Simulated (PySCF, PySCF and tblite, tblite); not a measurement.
# C4H10O3Si: telling isomers apart by computed NMR, part 2 of 4

PySCF and tblite. Atoms count from 0. The steps go on from the part before.

## (4) Shieldings, isomer A, conformer 2: PBE0/pcSseg-1

What the job is given:

```
{"job": {"xc": "PBE0", "basis": "pcSseg-1", "kind": "nmr", "pop": false}, "charge": 0, "multiplicity": 1}
C     -1.702835     0.724027     0.140840
C     -1.001068    -0.594940    -0.169389
C     -0.122618    -0.464953    -1.419436
O      0.940984     0.430651    -1.247508
Si     1.878081     0.332767     0.086141
O      2.540269     1.755288     0.436116
O      0.912867    -0.183003     1.298063
C     -0.149569    -1.053233     1.020682
H     -2.318385     1.033806    -0.700706
H     -2.336614     0.619880     1.018699
H     -0.966833     1.499907     0.335155
H     -1.747868    -1.371346    -0.364637
H      0.276456    -1.452231    -1.686132
H     -0.717571    -0.093129    -2.260190
H      3.018012    -0.542458    -0.112108
H      2.003128     2.523172     0.616370
H     -0.763871    -1.102129     1.925913
H      0.248677    -2.055757     0.816555
```

Standard output:

```text
coarse grid: 15432 points
cycle   1  E = -672.8427747986  dE =  1.292e+00  |g| = 1.083e+00  |ddm| = 3.772e+00
cycle   2  E = -672.6308357398  dE =  2.119e-01  |g| = 1.537e+00  |ddm| = 1.902e+00
cycle   3  E = -673.0480909798  dE = -4.173e-01  |g| = 8.507e-02  |ddm| = 1.253e+00
cycle   4  E = -673.0492768547  dE = -1.186e-03  |g| = 3.901e-02  |ddm| = 9.170e-02
cycle   5  E = -673.0496195108  dE = -3.427e-04  |g| = 1.055e-02  |ddm| = 3.904e-02
cycle   6  E = -673.0496397192  dE = -2.021e-05  |g| = 2.867e-03  |ddm| = 8.366e-03
cycle   7  E = -673.0496410929  dE = -1.374e-06  |g| = 6.904e-04  |ddm| = 2.188e-03
final grid: 144104 points
cycle   8  E = -673.1287092906  dE = -4.285e-05  |g| = 1.242e-02  |ddm| = 2.945e-02
cycle   9  E = -673.1286840861  dE =  2.520e-05  |g| = 1.709e-02  |ddm| = 1.940e-02
cycle  10  E = -673.1287391389  dE = -5.505e-05  |g| = 1.036e-03  |ddm| = 1.150e-02
cycle  11  E = -673.1287393555  dE = -2.166e-07  |g| = 2.468e-04  |ddm| = 1.047e-03
cycle  12  E = -673.1287393676  dE = -1.209e-08  |g| = 6.776e-05  |ddm| = 2.398e-04
cycle  13  E = -673.1287393682  dE = -6.385e-10  |g| = 3.159e-05  |ddm| = 6.162e-05
converged SCF energy = -673.1287393682

GIAO shielding tensors (ppm)
atom      isotropic    diamagn.    paramagn.     s11        s22        s33       span
  0 C      170.164     248.530     -78.366    145.439    177.864    187.189     41.750
  1 C      148.876     251.779    -102.902    142.600    145.360    158.670     16.070
  2 C      116.001     243.234    -127.233     91.689    114.695    141.619     49.930
  3 O      288.589     397.884    -109.295    215.562    310.888    339.315    123.753
  4 Si     408.016     881.192    -473.177    395.103    395.874    433.071     37.968
  5 O      283.860     387.201    -103.340    249.610    275.075    326.895     77.284
  6 O      288.598     397.906    -109.308    215.567    310.914    339.312    123.745
  7 C      115.973     243.205    -127.233     91.672    114.673    141.573     49.901
  8 H       30.640      30.546       0.094     26.173     28.049     37.698     11.525
  9 H       30.639      30.555       0.084     26.171     28.050     37.696     11.525
 10 H       29.594      32.325      -2.731     24.873     30.961     32.949      8.076
 11 H       30.484      32.685      -2.201     26.034     28.581     36.837     10.804
 12 H       27.234      30.692      -3.458     22.600     26.609     32.493      9.893
 13 H       27.668      30.097      -2.429     22.859     26.911     33.234     10.375
 14 H       27.537      29.203      -1.667     23.780     24.434     34.396     10.616
 15 H       29.418      32.377      -2.960     21.214     24.506     42.533     21.318
 16 H       27.666      30.121      -2.455     22.858     26.909     33.231     10.372
 17 H       27.232      30.707      -3.475     22.598     26.608     32.490      9.892
```

Run time: 25 s. Hardware: 1 thread of Arm Neoverse V1, shared host; peak memory 0.9 GiB.

In short: HOMO -8.04 eV, LUMO 1.07 eV; dipole 2.89 D.

## (5) The ensemble, isomer A: properties at PBE0/pcSseg-1

What the job is given:

```
{"job": {"study": "conf", "smiles": "C[C@H]1CO[Si@@H](O)OC1", "search": {"seed": 4946, "n_embed": 90, "ff_keep": 18, "window": 2.5, "nmax": 6, "temps": [250, 298.15, 350], "t_ref": 298.15, "order": 0.002}, "level": {"nmr": {"xc": "PBE0", "basis": "pcSseg-1"}}, "kind": "conf"}, "charge": 0, "multiplicity": 1}
C     -1.702835     0.724027     0.140840
C     -1.001068    -0.594940    -0.169389
C     -0.122618    -0.464953    -1.419436
O      0.940984     0.430651    -1.247508
Si     1.878081     0.332767     0.086141
O      2.540269     1.755288     0.436116
O      0.912867    -0.183003     1.298063
C     -0.149569    -1.053233     1.020682
H     -2.318385     1.033806    -0.700706
H     -2.336614     0.619880     1.018699
H     -0.966833     1.499907     0.335155
H     -1.747868    -1.371346    -0.364637
H      0.276456    -1.452231    -1.686132
H     -0.717571    -0.093129    -2.260190
H      3.018012    -0.542458    -0.112108
H      2.003128     2.523172     0.616370
H     -0.763871    -1.102129     1.925913
H      0.248677    -2.055757     0.816555
```

Standard output:

```text
conformer  sym    E(xTB)   E(DFT)   G(298.15 K)  weight  dipole/D
    1     Cs      0.075    0.653    0.368   0.3497    3.140
    2     Cs      0.000    0.000    0.000   0.6503    2.887

mean shielding (ppm) by class
class atoms           250 K   298.15 K      350 K
  0 C  0            171.072    171.176    171.258
  1 C  1            148.736     148.72    148.707
  2 C  2,7           114.65    114.497    114.375
  3 O  3,6          284.239     283.74    283.344
  4 Si 4            409.437      409.6    409.729
  5 O  5            282.485    282.327    282.202
  6 H  8,9,10        30.508     30.533     30.553
  7 H  11             30.28     30.256     30.238
  8 H  12,17          27.26     27.263     27.266
  9 H  13,16         27.676     27.677     27.677
 10 H  14            27.503     27.499     27.496
 11 H  15            29.448     29.451     29.454
```

The search (ETKDG and KDG, MMFF94s, GFN2-xTB) embedded 90 structures, kept 4 distinct ones after the force field and 2 after xTB; 2 were carried on (window 2.5 kcal/mol at the search's own energies). Energies: PBE0/pcSseg-1 with D3(BJ).

Conformer by conformer (298 K):

```csv
no.,group,mirror pair,ΔE xTB,ΔE DFT,ΔG,weight (%),μ (D),O3–Si4–O5–H15 (°),"A, B, C (GHz)"
1,Cs,no,0.07,0.65,0.37,35.0,3.14,59,"3.98, 1.21, 1.00"
2,Cs,no,0.00,0.00,0.00,65.0,2.89,59,"2.90, 1.44, 1.29"
```

Energies in kcal/mol. ΔG holds xTB vibrations and rotation, symmetry numbers and mirror pairs.

Weights (%) by temperature:

```csv
no.,250 K,298 K,350 K
2,68.6,65.0,62.2
1,31.4,35.0,37.8
```

Other ways of weighting, at the same temperature:

```csv
scheme,2,1,mean μ (D)
DFT free energy,65,35,2.98
"DFT energy, symmetry counted",75,25,2.95
DFT energy alone,75,25,2.95
"xTB energy, symmetry counted",53,47,3.01
xTB free energy,41,59,3.04
lowest conformer only,100,0,2.89
equal weights,50,50,3.01
conformers found from three starts alone,0,100,3.14
```

Shifts against references run at the same level (17O H2O 336.1, 13C TMS 186.9, 1H TMS 31.72, 29Si TMS 349.2 ppm of shielding), by class of atoms, at 298 K:

| atoms | environment | no. 2 | no. 1 | average |
| --- | --- | --- | --- | --- |
| C2, C7 | sp3 CH2 bonded to O | 70.9 | 75.2 | 72.4 |
| C1 | sp3 CH in a ring | 38.0 | 38.5 | 38.2 |
| C0 | methyl carbon | 16.8 | 13.9 | 15.7 |
| H12, H17 | hydrogen on an sp3 CH2 bonded to O | 4.48 | 4.40 | 4.45 |
| H14 | hydrogen on a silicon bonded to 3 O, in a 6-membered ring | 4.18 | 4.29 | 4.22 |
| H13, H16 | hydrogen on an sp3 CH2 bonded to O | 4.05 | 4.02 | 4.04 |
| H15 | hydrogen on an oxygen bonded to Si | 2.30 | 2.20 | 2.27 |
| H11 | hydrogen on an sp3 CH in a ring | 1.23 | 1.88 | 1.46 |
| H8, H9, H10 | hydrogen on a methyl carbon | 1.43 | 0.73 | 1.18 |
| O5 | oxygen bonded to Si, H | 52.2 | 56.6 | 53.8 |
| O3, O6 | oxygen bonded to C, Si, in a 6-membered ring | 47.5 | 61.4 | 52.3 |
| Si4 | silicon bonded to 3 O, H, in a 6-membered ring | -58.9 | -63.4 | -60.4 |

Effective distances for nuclear Overhauser effects, ⟨r⁻⁶⟩^(−1/6) over all pairs of two classes (Å): H12···H13 1.99; H11···H12 2.43; H8···H11 2.61; H11···H13 2.63; H8···H13 2.86; H8···H12 3.29; H14···H15 3.31; H12···H14 3.44.

## (6) GFN2-xTB relaxation, isomer B, conformer 1

What the job is given:

```
{"job": {"xc": "GFN2-xTB", "basis": "xTB", "kind": "relax"}, "charge": 0, "multiplicity": 1}
C     -2.310500     0.112500    -0.084800
C     -0.866500    -0.208000     0.210600
C     -0.135000    -0.750600    -1.028600
O      1.208400    -1.105900    -0.780500
Si     2.176300     0.032700    -0.058900
O      3.473700    -0.692700     0.631900
O      1.235900     0.744500     1.098600
C     -0.113200     1.028600     0.761900
H     -2.845000    -0.775800    -0.441700
H     -2.836700     0.471100     0.819400
H     -2.403500     0.890400    -0.853300
H     -0.823800    -0.996200     0.993700
H     -0.661000    -1.647000    -1.379700
H     -0.172900    -0.020000    -1.857300
H      2.584400     1.048300    -1.064700
H      3.244900    -1.357200     1.309500
H     -0.149700     1.857900     0.042300
H     -0.614700     1.373700     1.669800
```

Standard output:

```text
step      E/eV     max force
  0    -755.01081    1.125
  1    -755.06680    0.719
  2    -755.09377    0.421
  3    -755.11038    0.287
  4    -755.11862    0.242
  5    -755.12523    0.215
  6    -755.12927    0.150
  7    -755.13159    0.118
  8    -755.13353    0.118
  9    -755.13598    0.141
 10    -755.13885    0.170
 11    -755.14144    0.105
 12    -755.14309    0.074
 13    -755.14398    0.067
 14    -755.14463    0.079
 15    -755.14527    0.057
 16    -755.14591    0.053
 17    -755.14641    0.039
 18    -755.14641    0.039
 19    -755.14659    0.035
 20    -755.14683    0.030
 21    -755.14692    0.030
 22    -755.14715    0.032
 23    -755.14732    0.032
 24    -755.14750    0.026
 25    -755.14764    0.028
 26    -755.14781    0.032
 27    -755.14799    0.035
 28    -755.14819    0.035
 29    -755.14843    0.038
 30    -755.14872    0.042
 31    -755.14901    0.050
 32    -755.14926    0.056
 33    -755.14950    0.053
 34    -755.14980    0.064
 35    -755.15021    0.069
 36    -755.15065    0.053
 37    -755.15097    0.035
 38    -755.15115    0.023
 39    -755.15128    0.030
 40    -755.15142    0.027
 41    -755.15154    0.023
 42    -755.15162    0.020
 43    -755.15170    0.021
 44    -755.15180    0.029
 45    -755.15191    0.029
 46    -755.15199    0.021
 47    -755.15204    0.017
 48    -755.15209    0.019
 49    -755.15216    0.022
 50    -755.15221    0.018
 51    -755.15226    0.017
 52    -755.15231    0.017
 53    -755.15237    0.020
 54    -755.15244    0.019
 55    -755.15248    0.010
 56    -755.15249    0.009
 57    -755.15250    0.008
 58    -755.15252    0.008
 59    -755.15252    0.007
 60    -755.15253    0.007
 61    -755.15254    0.006
 62    -755.15255    0.007
 63    -755.15256    0.008
 64    -755.15257    0.006
 65    -755.15257    0.004
 66    -755.15257    0.003
```

The energy fell by 0.142 eV, and the atoms moved 0.10 Å (root mean square).

**GFN2-xTB relaxation, isomer B, conformer 2**

What the job is given:

```
{"job": {"xc": "GFN2-xTB", "basis": "xTB", "kind": "relax"}, "charge": 0, "multiplicity": 1}
C      1.864600    -0.302100    -1.191600
C      1.079500     0.157600     0.043200
C      0.156800     1.328200    -0.267800
O     -0.917100     1.000800    -1.167700
Si    -1.844500    -0.324200    -0.744900
O     -2.897500     0.116100     0.440800
O     -0.779600    -1.461100    -0.193900
C      0.276900    -1.001900     0.660900
H      2.460600     0.522100    -1.589500
H      2.536300    -1.118000    -0.936300
H      1.191100    -0.651000    -1.990400
H      1.813700     0.484000     0.799300
H     -0.278500     1.752700     0.663100
H      0.724300     2.138700    -0.745200
H     -2.601700    -0.802600    -1.919800
H     -3.577100     0.746500     0.176800
H      0.932100    -1.857600     0.850800
H     -0.148800    -0.721700     1.630300
```

Standard output:

```text
step      E/eV     max force
  0    -754.76153    0.925
  1    -754.81239    0.655
  2    -754.84408    0.414
  3    -754.85683    0.341
  4    -754.87204    0.358
  5    -754.88388    0.367
  6    -754.89528    0.308
  7    -754.90202    0.233
  8    -754.90771    0.200
  9    -754.91336    0.190
 10    -754.91864    0.214
 11    -754.92278    0.172
 12    -754.92575    0.127
 13    -754.92816    0.133
 14    -754.93062    0.145
 15    -754.93314    0.146
 16    -754.93550    0.108
 17    -754.93755    0.112
 18    -754.93935    0.118
 19    -754.94127    0.117
 20    -754.94394    0.118
 21    -754.94789    0.161
 22    -754.95256    0.187
 23    -754.95660    0.152
 24    -754.96029    0.149
 25    -754.96390    0.162
 26    -754.96744    0.218
 27    -754.97119    0.161
 28    -754.97593    0.182
 29    -754.98305    0.280
 30    -754.98979    0.197
 31    -754.99488    0.213
 32    -754.99870    0.190
 33    -755.00258    0.223
 34    -755.00707    0.177
 35    -755.01413    0.185
 36    -755.01962    0.182
 37    -755.02272    0.188
 38    -755.02395    0.260
 39    -755.02623    0.096
 40    -755.02737    0.068
 41    -755.02855    0.091
 42    -755.02936    0.060
 43    -755.02989    0.048
 44    -755.03044    0.044
 45    -755.03087    0.052
 46    -755.03126    0.049
 47    -755.03164    0.036
 48    -755.03164    0.036
 49    -755.03178    0.030
 50    -755.03206    0.039
 51    -755.03215    0.032
 52    -755.03229    0.022
 53    -755.03238    0.024
 54    -755.03252    0.037
 55    -755.03267    0.037
 56    -755.03283    0.033
 57    -755.03299    0.037
 58    -755.03319    0.032
 59    -755.03341    0.037
 60    -755.03363    0.034
 61    -755.03384    0.030
 62    -755.03410    0.041
 63    -755.03456    0.061
 64    -755.03532    0.125
 65    -755.03635    0.108
 66    -755.03666    0.388
 67    -755.03864    0.120
 68    -755.03995    0.076
 69    -755.04173    0.316
 70    -755.04294    0.109
 71    -755.04473    0.124
 72    -755.04690    0.286
 73    -755.04752    0.168
 74    -755.04853    0.081
 75    -755.04936    0.140
 76    -755.05028    0.154
 77    -755.05137    0.090
 78    -755.05184    0.064
 79    -755.05256    0.059
 80    -755.05354    0.060
 81    -755.05455    0.142
 82    -755.05513    0.084
 83    -755.05591    0.060
 84    -755.05680    0.068
 85    -755.05763    0.056
 86    -755.05867    0.053
 87    -755.05942    0.093
 88    -755.05991    0.093
 89    -755.06032    0.068
 90    -755.06064    0.040
 91    -755.06093    0.031
 92    -755.06121    0.034
 93    -755.06146    0.038
 94    -755.06168    0.076
 95    -755.06187    0.039
 96    -755.06208    0.063
 97    -755.06242    0.075
 98    -755.06260    0.051
 99    -755.06275    0.030
100    -755.06283    0.028
101    -755.06290    0.022
102    -755.06297    0.031
103    -755.06301    0.012
104    -755.06303    0.019
105    -755.06305    0.008
106    -755.06306    0.012
107    -755.06307    0.012
108    -755.06308    0.007
109    -755.06309    0.008
110    -755.06310    0.012
111    -755.06311    0.014
112    -755.06312    0.011
113    -755.06312    0.007
114    -755.06312    0.006
115    -755.06313    0.007
116    -755.06314    0.008
117    -755.06315    0.007
118    -755.06315    0.006
119    -755.06316    0.006
120    -755.06316    0.008
121    -755.06317    0.007
122    -755.06317    0.004
```

Gain 0.302 eV; displacement 0.47 Å root mean square.

(Continued in part 3 of 4.)
